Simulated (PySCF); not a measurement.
# One shape, several levels: doublet [Te2]+

Aim: a comparison of 6 runs (UHF/STO-3G, U-wB97M-V/def2-TZVPP, UB2PLYP/def2-TZVPP, UPBE0/def2-TZVPP, UTPSS/def2-TZVPP, USCS-MP2/def2-TZVPP) of doublet [Te2]+. The job is set up through a Python script.

Program for the calculation: PySCF 2.14.0.

5 further runs of the same task are left out: 1 that didn't finish, 4 set aside as unsound or not needed.

### Step 1. The system as given

[Te2]+ has 2 atoms, charge +1, and is taken as a doublet. SMILES of the parent species: `[Te]=[Te]`. Geometry: a GFN2-xTB relaxation, a rough one for these elements and not checked as a minimum. That shape belongs to the parent species and isn't relaxed for this state.

Bond lengths: Te1–Te2 2.603 Å.

### Step 2. A single-point energy at UHF/STO-3G (run 1)

geometry.xyz reads:

```xyz
2
Te2
Te     0.000000     0.000000     0.000000
Te     0.000000     0.000000     2.602570
```

calc.py reads:

```python
from pyscf import gto

mol = gto.M(
    atom='geometry.xyz',
    spin=1,
    basis='sto-3g',
    verbose=3,
    max_memory=1860,
    charge=1,
)

myscf = mol.UHF()
myscf.conv_tol = 1e-10
myscf.kernel()
if not myscf.converged:
    myscf = myscf.newton().run(myscf.mo_coeff, myscf.mo_occ)

etot = myscf.e_tot
print('Final energy', etot)
```

Started as:

```bash
$ OMP_NUM_THREADS=1 python calc.py
```

The program printed:

```text
converged SCF energy = -13094.0558917614  <S^2> = 0.75157925  2S+1 = 2.0015786
Final energy -13094.05589176135
```

It took 1 s on 1 thread of Arm Neoverse V2, shared host; peak memory 0.12 GiB.

### Step 3. The energy at U-wB97M-V/def2-TZVPP (core potential) (run 2)

job.py reads:

```python
from pyscf import gto, dft

molecule = gto.Mole()
molecule.atom = '''
Te   0.000000   0.000000   0.000000
Te   0.000000   0.000000   2.602570
'''
molecule.ecp = {'Te': 'def2-svp'}
molecule.charge = 1
molecule.basis = 'def2-tzvpp'
molecule.spin = 1
molecule.max_memory = 1860
molecule.verbose = 4
molecule.build()

myscf = dft.UKS(molecule)
myscf.xc = 'wb97m-v'
myscf.grids.level = 5
myscf.conv_tol = 1e-10
myscf.nlcgrids.level = 1
myscf.kernel()
if not myscf.converged:
    myscf = myscf.newton().run(myscf.mo_coeff, myscf.mo_occ)

e_final = myscf.e_tot
print('E = %.10f Eh' % e_final)
```

Started as:

```bash
$ OMP_NUM_THREADS=1 python job.py
```

The program printed:

```text
PySCF version 2.14.0

[... 59 lines left out ...]
[... the frontier-level lines of each cycle are left out ...]
[... 44 lines left out ...]
converged SCF energy = -535.699908882245  <S^2> = 0.75656974  2S+1 = 2.006559
E = -535.6999088822 Eh
```

Wall time 56 s (1 thread of Arm Neoverse V2, shared host); peak memory 0.55 GiB.

Run 3 isn't shown in full; the table further down has it.

### Step 4. The energy at UPBE0/def2-TZVPP (core potential) (run 4)

job.py reads:

```python
from pyscf import gto, dft

mol = gto.M(
    atom='''
Te     0.000000     0.000000     0.000000
Te     0.000000     0.000000     2.602570
''',
    ecp={'Te': 'def2-svp'},
    verbose=3,
    spin=1,
    charge=1,
    max_memory=1860,
    basis='def2-tzvpp',
)

mf = dft.UKS(mol, xc='pbe0')
mf.conv_tol = 1e-10
mf.grids.level = 5
mf.kernel()
if not mf.converged:
    mf = mf.newton().run(mf.mo_coeff, mf.mo_occ)

e_final = mf.e_tot
print('E(%s) = %.9f' % ('PBE0', e_final))
```

Started as:

```bash
$ OMP_NUM_THREADS=1 python job.py
```

The program printed:

```text
converged SCF energy = -535.788246697535  <S^2> = 0.75485871  2S+1 = 2.0048528
E(PBE0) = -535.788246698
```

It took 18 s on 1 thread of Arm Neoverse V2, shared host; peak memory 0.5 GiB.

Run 5 isn't shown in full; the table further down has it.

### Step 5. A single-point energy at USCS-MP2/def2-TZVPP (core potential) (run 6)

calc.py reads:

```python
from pyscf import gto, scf, mp

mol = gto.M(
    atom=[
    ('Te', (0.000000, 0.000000, 0.000000)),
    ('Te', (0.000000, 0.000000, 2.602570)),
],
    spin=1,
    verbose=4,
    charge=1,
    ecp={'Te': 'def2-svp'},
    max_memory=1860,
    basis='def2-tzvpp',
)

myscf = scf.UHF(mol)
myscf.conv_tol = 1e-10
myscf.kernel()
if not myscf.converged:
    myscf = myscf.newton().run(myscf.mo_coeff, myscf.mo_occ)

pt = mp.MP2(myscf, frozen=8).run()
etot = myscf.e_tot + 1.2 * pt.e_corr_os + pt.e_corr_ss / 3
print(f'total energy: {etot:.8f} hartree')
```

Started as:

```bash
$ OMP_NUM_THREADS=1 python calc.py
```

The program printed:

```text
PySCF version 2.14.0

[... 35 lines left out ...]
[... the frontier-level lines of each cycle are left out ...]
[... 48 lines left out ...]
converged SCF energy = -533.734027081419  <S^2> = 0.77685517  2S+1 = 2.0266773
[... 1 line left out ...]
******** <class 'pyscf.mp.ump2.UMP2'> ********
nocc = (np.int64(16), np.int64(15)), nmo = (92, 92)
frozen orbitals 8
E(UMP2) = -534.64045853998  E_corr = -0.906431458560342
E(SCS-UMP2) = -534.532558255155  E_corr = -0.798531173735207
E_corr(same-spin) = -0.333676819081389
E_corr(oppo-spin) = -0.572754639478953
total energy: -534.53255826 hartree
```

Wall time 5.4 s (1 thread of Arm Neoverse V2, shared host); peak memory 0.29 GiB.

### Step 6. The series

```tsv
run	level	core potential	integration grid	energy (Eh)	HOMO energy (eV)	LUMO energy (eV)	⟨S²⟩	wall time
1	UHF/STO-3G	–	–	-13094.055892	-13.21	-6.55	0.752	1 s
2	U-wB97M-V/def2-TZVPP (core potential)	def2-svp	5	-535.699909	-14.26	-8.74	0.757	56 s
3	UB2PLYP/def2-TZVPP (core potential)	def2-svp	5	-535.426636	-13.14	-9.54	0.760	17 s
4	UPBE0/def2-TZVPP (core potential)	def2-svp	5	-535.788247	-12.26	-10.57	0.755	18 s
5	UTPSS/def2-TZVPP (core potential)	def2-svp	5	-535.573602	-11.24	-11.16	0.752	69 s
6	USCS-MP2/def2-TZVPP (core potential)	def2-svp	–	-534.532558	-14.53	-7.87	0.777	5.4 s
```

### Step 7. Outcome

| quantity | value |
| --- | --- |
| run 6: total energy | -534.53256 Eh |
| run 6: HOMO energy (Hartree–Fock orbitals) (highest over α and β) | -14.53 eV |
| run 6: LUMO energy (Hartree–Fock orbitals) (lowest over α and β) | -7.87 eV |
| run 6: correlation energy (8 core orbitals frozen) | -798.5 mEh |
| run 6: ⟨S²⟩ of the reference determinant | 0.777 |

In words: Totals of different functionals can't be ranked against each other. Some runs of one species differ in core potentials or relativity; totals across that change don't compare. In run 1 the basis is minimal, so the values are rough. In run 1 relativity is left out where basis or elements ask for it. All runs together took 2.8 min, the longest 69 s.
